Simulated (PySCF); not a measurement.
# The bond of CsSn+, level by level, part 2 of 2

PySCF 2.14.0; Cs def2-SVP with ECP46, Sn def2-SVP with ECP28; scalar-relativistic core potentials. Earlier steps stand in the parts before.

## (8) TPSS (meta-GGA)

Output of the SCF at 4.286 Å:

```text
[... 13 set-up lines left out, the same as in an earlier log ...]
max_memory 909 MB (current use 358 MB)
[... 3 set-up lines left out, the same as in an earlier log ...]
XC functionals = TPSS
    J. Tao, J. P. Perdew, V. N. Staroverov, and G. E. Scuseria.,  Phys. Rev. Lett. 91, 146401 (2003)
    J. P. Perdew, J. Tao, V. N. Staroverov, and G. E. Scuseria.,  J. Chem. Phys. 120, 6898 (2004)
    J. Tao, J. P. Perdew, V. N. Staroverov, and G. E. Scuseria.,  Phys. Rev. Lett. 91, 146401 (2003)
    J. P. Perdew, J. Tao, V. N. Staroverov, and G. E. Scuseria.,  J. Chem. Phys. 120, 6898 (2004)
[... 2 set-up lines left out, the same as in an earlier log ...]
init E= -234.171790195534
cycle= 1 E= -234.172255182374  delta_E= -0.000465  |g|= 0.0194  |ddm|= 0.0657
cycle= 2 E= -234.172307388121  delta_E= -5.22e-05  |g|= 0.0132  |ddm|= 0.0489
cycle= 3 E= -234.172374631028  delta_E= -6.72e-05  |g|= 0.000624  |ddm|= 0.0245
cycle= 4 E= -234.172374952237  delta_E= -3.21e-07  |g|= 0.000114  |ddm|= 0.00195
cycle= 5 E= -234.172374966047  delta_E= -1.38e-08  |g|= 8.98e-06  |ddm|= 0.000248
cycle= 6 E= -234.172374966148  delta_E= -1.01e-10  |g|= 1.69e-06  |ddm|= 3.02e-05
Extra cycle  E= -234.17237496615  delta_E= -2.27e-12  |g|= 1.1e-06  |ddm|= 7.88e-06
converged SCF energy = -234.17237496615  <S^2> = 2.0021488  2S+1 = 3.0014322
```

Re = 4.298 Å, ωe = 39.5 cm⁻¹, ωexe = 0.269 cm⁻¹, αe = 0.000103 cm⁻¹, Be = 0.01448 cm⁻¹, De = 0.245 eV, μ = -7.44 D. 6.2 s of CPU time for 12 points, integrals apart.

## (9) M06 (hybrid meta-GGA)

The SCF at the reference distance, 4.286 Å, printed:

```text
[... 17 set-up lines left out, the same as in an earlier log ...]
XC functionals = M06
    Y. Zhao and D. G. Truhlar.,  Theor. Chem. Acc. 120, 215 (2008)
    Y. Zhao and D. G. Truhlar.,  Theor. Chem. Acc. 120, 215 (2008)
[... 2 set-up lines left out, the same as in an earlier log ...]
init E= -234.2904860333
cycle= 1 E= -234.291504266119  delta_E= -0.00102  |g|= 0.00507  |ddm|= 0.157
cycle= 2 E= -234.291526838353  delta_E= -2.26e-05  |g|= 0.00238  |ddm|= 0.0162
cycle= 3 E= -234.291529454765  delta_E= -2.62e-06  |g|= 0.000472  |ddm|= 0.00533
cycle= 4 E= -234.291529648771  delta_E= -1.94e-07  |g|= 5.15e-05  |ddm|= 0.00146
cycle= 5 E= -234.29152965294  delta_E= -4.17e-09  |g|= 1.53e-05  |ddm|= 0.000211
cycle= 6 E= -234.29152965327  delta_E= -3.3e-10  |g|= 6.06e-06  |ddm|= 4.75e-05
Extra cycle  E= -234.29152965329  delta_E= -2.05e-11  |g|= 4.33e-06  |ddm|= 2.47e-05
converged SCF energy = -234.29152965329  <S^2> = 2.0008694  2S+1 = 3.0005795
```

Re = 4.159 Å, ωe = 44.3 cm⁻¹, ωexe = 0.469 cm⁻¹, αe = 0.000131 cm⁻¹, Be = 0.01546 cm⁻¹, De = 0.239 eV, μ = -7.03 D.

## (10) BLYP (GGA)

Log of the SCF at 4.286 Å:

```text
[... 13 set-up lines left out, the same as in an earlier log ...]
max_memory 909 MB (current use 359 MB)
[... 3 set-up lines left out, the same as in an earlier log ...]
XC functionals = BLYP
    A. D. Becke.,  Phys. Rev. A 38, 3098 (1988)
    C. Lee, W. Yang, and R. G. Parr.,  Phys. Rev. B 37, 785 (1988)
    B. Miehlich, A. Savin, H. Stoll, and H. Preuss.,  Chem. Phys. Lett. 157, 200 (1989)
[... 2 set-up lines left out, the same as in an earlier log ...]
init E= -234.171165840652
cycle= 1 E= -234.172450272819  delta_E= -0.00128  |g|= 0.0177  |ddm|= 0.194
cycle= 2 E= -234.172488066202  delta_E= -3.78e-05  |g|= 0.0133  |ddm|= 0.056
cycle= 3 E= -234.172568021997  delta_E= -8e-05  |g|= 0.000638  |ddm|= 0.0292
cycle= 4 E= -234.17256843361  delta_E= -4.12e-07  |g|= 0.000153  |ddm|= 0.00231
cycle= 5 E= -234.172568459367  delta_E= -2.58e-08  |g|= 2.09e-05  |ddm|= 0.000357
cycle= 6 E= -234.172568459846  delta_E= -4.79e-10  |g|= 1.37e-06  |ddm|= 7.89e-05
Extra cycle  E= -234.172568459848  delta_E= -2.1e-12  |g|= 6.08e-07  |ddm|= 5.55e-06
converged SCF energy = -234.172568459848  <S^2> = 2.0010654  2S+1 = 3.0007102
```

Re = 4.378 Å, ωe = 36.7 cm⁻¹, ωexe = 0.227 cm⁻¹, αe = 9.95e-05 cm⁻¹, Be = 0.01395 cm⁻¹, De = 0.251 eV, μ = -7.36 D.

## (11) HSE06

Output of the SCF at 4.286 Å:

```text
[... 17 set-up lines left out, the same as in an earlier log ...]
XC functionals = HSE06
    J. Heyd, G. E. Scuseria, and M. Ernzerhof.,  J. Chem. Phys. 118, 8207 (2003)
    J. Heyd, G. E. Scuseria, and M. Ernzerhof.,  J. Chem. Phys. 124, 219906 (2006)
    A. V. Krukau, O. A. Vydrov, A. F. Izmaylov, and G. E. Scuseria.,  J. Chem. Phys. 125, 224106 (2006)
[... 2 set-up lines left out, the same as in an earlier log ...]
init E= -234.256868087545
cycle= 1 E= -234.256892723003  delta_E= -2.46e-05  |g|= 0.00138  |ddm|= 0.0188
cycle= 2 E= -234.256893520659  delta_E= -7.98e-07  |g|= 0.000901  |ddm|= 0.00586
cycle= 3 E= -234.256893934592  delta_E= -4.14e-07  |g|= 3.74e-05  |ddm|= 0.00173
cycle= 4 E= -234.256893936683  delta_E= -2.09e-09  |g|= 1.34e-05  |ddm|= 0.000178
cycle= 5 E= -234.256893936835  delta_E= -1.53e-10  |g|= 2.49e-06  |ddm|= 3.18e-05
Extra cycle  E= -234.256893936843  delta_E= -7.79e-12  |g|= 1.85e-06  |ddm|= 1.15e-05
converged SCF energy = -234.256893936843  <S^2> = 2.0025144  2S+1 = 3.0016758
```

Re = 4.262 Å, ωe = 40.5 cm⁻¹, ωexe = 0.264 cm⁻¹, αe = 0.000103 cm⁻¹, Be = 0.01472 cm⁻¹, De = 0.250 eV, μ = -7.41 D. 9.4 s of CPU time for 12 points, integrals apart.

## (12) UHF

Log of the SCF at 4.286 Å:

```text
******** <class 'pyscf.scf.uhf_symm.SymAdaptedUHF'> ********
method = SymAdaptedUHF
[... 11 set-up lines left out, the same as in an earlier log ...]
max_memory 909 MB (current use 361 MB)
[... 1 set-up line left out, the same as in an earlier log ...]
Overwritten attributes  get_jk get_j get_hcore get_k get_occ  of <class 'pyscf.scf.uhf_symm.SymAdaptedUHF'>
<class 'pyscf.scf.uhf_symm.SymAdaptedUHF'> does not have attributes  refdm
[... 1 set-up line left out, the same as in an earlier log ...]
init E= -233.062132839066
cycle= 1 E= -233.06845561809  delta_E= -0.00632  |g|= 0.0221  |ddm|= 0.28
cycle= 2 E= -233.068910525345  delta_E= -0.000455  |g|= 0.0059  |ddm|= 0.081
cycle= 3 E= -233.068973032837  delta_E= -6.25e-05  |g|= 0.00205  |ddm|= 0.025
cycle= 4 E= -233.068983640224  delta_E= -1.06e-05  |g|= 0.000919  |ddm|= 0.00928
cycle= 5 E= -233.068987571992  delta_E= -3.93e-06  |g|= 0.000261  |ddm|= 0.006
cycle= 6 E= -233.068987860376  delta_E= -2.88e-07  |g|= 7.41e-05  |ddm|= 0.00148
cycle= 7 E= -233.068987882384  delta_E= -2.2e-08  |g|= 2.23e-05  |ddm|= 0.000405
cycle= 8 E= -233.068987884292  delta_E= -1.91e-09  |g|= 2.54e-06  |ddm|= 0.000162
cycle= 9 E= -233.06898788431  delta_E= -1.84e-11  |g|= 4.74e-07  |ddm|= 1.64e-05
Extra cycle  E= -233.06898788431  delta_E= -3.41e-13  |g|= 2.02e-07  |ddm|= 1.33e-06
converged SCF energy = -233.06898788431  <S^2> = 2.0096677  2S+1 = 3.0064383
```

Re = 4.543 Å, ωe = 32.7 cm⁻¹, ωexe = 0.251 cm⁻¹, αe = 0.000106 cm⁻¹, Be = 0.01296 cm⁻¹, De = 0.174 eV, μ = -8.59 D. 1.6 s of CPU time for 12 points, integrals apart.

## (13) MP2 and coupled cluster

Reference: UHF; core orbitals frozen: 4; virtual orbitals above 20 hartree dropped in coupled cluster: 1. MP2 keeps all virtuals, so it differs from the MP2 energy in the coupled-cluster log.

The coupled-cluster run at the reference distance, 4.286 Å, printed:

```text
******** <class 'pyscf.cc.uccsd.UCCSD'> ********
CC2 = 0
CCSD nocc = (np.int64(12), np.int64(10)), nmo = (45, 45)
frozen orbitals [[0, 1, 2, 3, 49], [0, 1, 2, 3, 49]]
max_cycle = 80
direct = 0
conv_tol = 1e-07
conv_tol_normt = 1e-05
diis_space = 8
diis_start_cycle = 0
diis_start_energy_diff = 1e+09
max_memory 909 MB (current use 411 MB)
Init t2, MP2 energy = -0.0880034798308043
Init E_corr(UCCSD) = -0.088003479830871
cycle = 1  E_corr(UCCSD) = -0.100672566744771  dE = -0.0126690869  norm(t1,t2) = 0.0567544
cycle = 2  E_corr(UCCSD) = -0.104565753432387  dE = -0.00389318669  norm(t1,t2) = 0.0195243
cycle = 3  E_corr(UCCSD) = -0.106418855820591  dE = -0.00185310239  norm(t1,t2) = 0.00846314
cycle = 4  E_corr(UCCSD) = -0.10642506763023  dE = -6.21180964e-06  norm(t1,t2) = 0.00175449
cycle = 5  E_corr(UCCSD) = -0.106413965903619  dE = 1.11017266e-05  norm(t1,t2) = 0.000487684
cycle = 6  E_corr(UCCSD) = -0.10641903576356  dE = -5.06985994e-06  norm(t1,t2) = 0.000197857
cycle = 7  E_corr(UCCSD) = -0.106418142659816  dE = 8.93103743e-07  norm(t1,t2) = 6.55035e-05
cycle = 8  E_corr(UCCSD) = -0.106417736834049  dE = 4.05825767e-07  norm(t1,t2) = 2.29824e-05
cycle = 9  E_corr(UCCSD) = -0.106417936344075  dE = -1.99510026e-07  norm(t1,t2) = 5.96705e-06
cycle = 10  E_corr(UCCSD) = -0.106417903033459  dE = 3.33106165e-08  norm(t1,t2) = 1.75246e-06
UCCSD converged
E(UCCSD) = -233.1754057873438  E_corr = -0.1064179030334589
UCCSD(T) correction = -0.00227129405578976
```

Correlation energy (eV) along the bond:

```tsv
R (Å)	MP2	SCS-MP2	CCSD	CCSD(T)	T1
3.686	-2.453	-2.381	n/a	n/a	n/a
3.857	-2.432	-2.364	-2.931	-2.995	0.007
4.029	-2.415	-2.350	-2.914	-2.977	0.007
4.157	-2.405	-2.341	-2.904	-2.967	0.007
4.286	-2.396	-2.334	-2.896	-2.958	0.007
4.415	-2.389	-2.328	-2.888	-2.950	0.007
4.586	-2.381	-2.321	-2.880	-2.941	0.007
4.800	-2.373	-2.315	-2.873	-2.933	0.006
5.058	-2.366	-2.309	-2.866	-2.926	0.006
5.400	-2.359	-2.304	n/a	n/a	n/a
```

UHF-MP2: Re = 4.366 Å, ωe = 37.8 cm⁻¹, ωexe = 0.265 cm⁻¹, αe = 0.000105 cm⁻¹, Be = 0.01403 cm⁻¹, De = 0.220 eV.

UHF-SCS-MP2: Re = 4.398 Å, ωe = 36.7 cm⁻¹, ωexe = 0.265 cm⁻¹, αe = 0.000106 cm⁻¹, Be = 0.01383 cm⁻¹, De = 0.209 eV.

UHF-CCSD: Re = 4.370 Å, ωe = 37.8 cm⁻¹, ωexe = 0.266 cm⁻¹, αe = 0.000105 cm⁻¹, Be = 0.01401 cm⁻¹, De = 0.219 eV.

UHF-CCSD(T): Re = 4.360 Å, ωe = 38.1 cm⁻¹, ωexe = 0.266 cm⁻¹, αe = 0.000105 cm⁻¹, Be = 0.01407 cm⁻¹, De = 0.222 eV.

## (14) All curves

Energy (eV) from each level's lowest point:

```tsv
R (Å)	UHF	UHF-MP2	UHF-SCS-MP2	UHF-CCSD	UHF-CCSD(T)	PBE	BLYP	TPSS	r²SCAN	PBE0	M06	HSE06
3.686	0.223	0.157	0.168	n/a	n/a	0.114	0.149	0.126	0.127	0.113	0.087	0.114
3.857	0.118	0.072	0.080	0.074	0.071	0.047	0.070	0.055	0.055	0.046	0.029	0.047
4.029	0.055	0.026	0.031	0.027	0.025	0.013	0.026	0.017	0.018	0.013	0.004	0.013
4.157	0.027	0.009	0.011	0.009	0.008	0.002	0.009	0.004	0.004	0.002	0.000	0.002
4.286	0.010	0.001	0.002	0.001	0.001	0.000	0.001	0.000	0.000	0.000	0.003	0.000
4.415	0.002	0.000	0.000	0.000	0.000	0.004	0.000	0.002	0.002	0.004	0.011	0.004
4.586	0.000	0.006	0.005	0.006	0.006	0.014	0.005	0.011	0.011	0.014	0.024	0.015
4.800	0.006	0.020	0.017	0.020	0.021	0.033	0.019	0.028	0.027	0.033	0.043	0.033
5.058	0.020	0.041	0.037	0.041	0.042	0.058	0.040	0.052	0.050	0.057	0.061	0.058
5.400	0.042	0.070	0.064	n/a	n/a	0.091	0.069	0.083	0.080	0.089	0.084	0.090
```

The whole job (state search and all levels along the bond) took 2.1 min on 1 thread of Oxide Virtual Turin-like (shared host), peak memory 0.64 GiB.

## (15) Results

This closing draws on all 2 parts.

Lowest PBE0 solution found, without spin–orbit coupling: ³Π (triplet), unpaired electrons σ ↑, π ↑. State 2 has its PBE0 minimum 0.28 eV higher, as a spin-mixed determinant (⟨S²⟩ = 1.01), so this is no gap between pure states. The other levels ran on the lowest alone.

```tsv
level	Re (Å)	ωe (cm⁻¹)	De (eV)	μ (D)
UHF	4.543	32.7	0.174	-8.59
UHF-MP2	4.366	37.8	0.220	n/a
UHF-SCS-MP2	4.398	36.7	0.209	n/a
UHF-CCSD	4.370	37.8	0.219	n/a
UHF-CCSD(T)	4.360	38.1	0.222	n/a
PBE	4.265	40.3	0.272	-7.17
BLYP	4.378	36.7	0.251	-7.36
TPSS	4.298	39.5	0.245	-7.44
r²SCAN	4.305	38.9	0.225	-7.69
PBE0	4.260	40.4	0.244	-7.45
M06	4.159	44.3	0.239	-7.03
HSE06	4.262	40.5	0.250	-7.41
```

De is counted to Cs+ + Sn in their ground configurations. A positive dipole points from Cs to Sn; in an ion it is taken about the centre of mass and does not tell which atom is negative.

Time per point (s) on 1 thread of Oxide Virtual Turin-like, shared host (CPU time, shared integrals of 0.16 s apart; correlated levels include their reference; CCSD comes with the CCSD(T) run); the times are rough: UHF 0.13, UHF-MP2 0.22, UHF-SCS-MP2 0.22, UHF-CCSD(T) 6.4, PBE 0.38, BLYP 0.29, TPSS 0.51, r²SCAN 0.52, PBE0 0.79, M06 0.56, HSE06 0.78.

The methods spread over 0.383 Å in bond length, from M06 to UHF. CCSD(T) can't serve as the judge here: for a weak bond in this basis it is far from its limit. Of the levels with a De here, UHF gives the least (0.174 eV) and PBE the most (0.272 eV).

Correlated steps freeze 4 core orbitals. Spin–orbit coupling is left out, which matters for elements this heavy, above all for dissociation energies. The bond is weak, and basis-set superposition, which was not computed, may be a sizeable part of it. With spin–orbit coupling the term label itself may not hold.
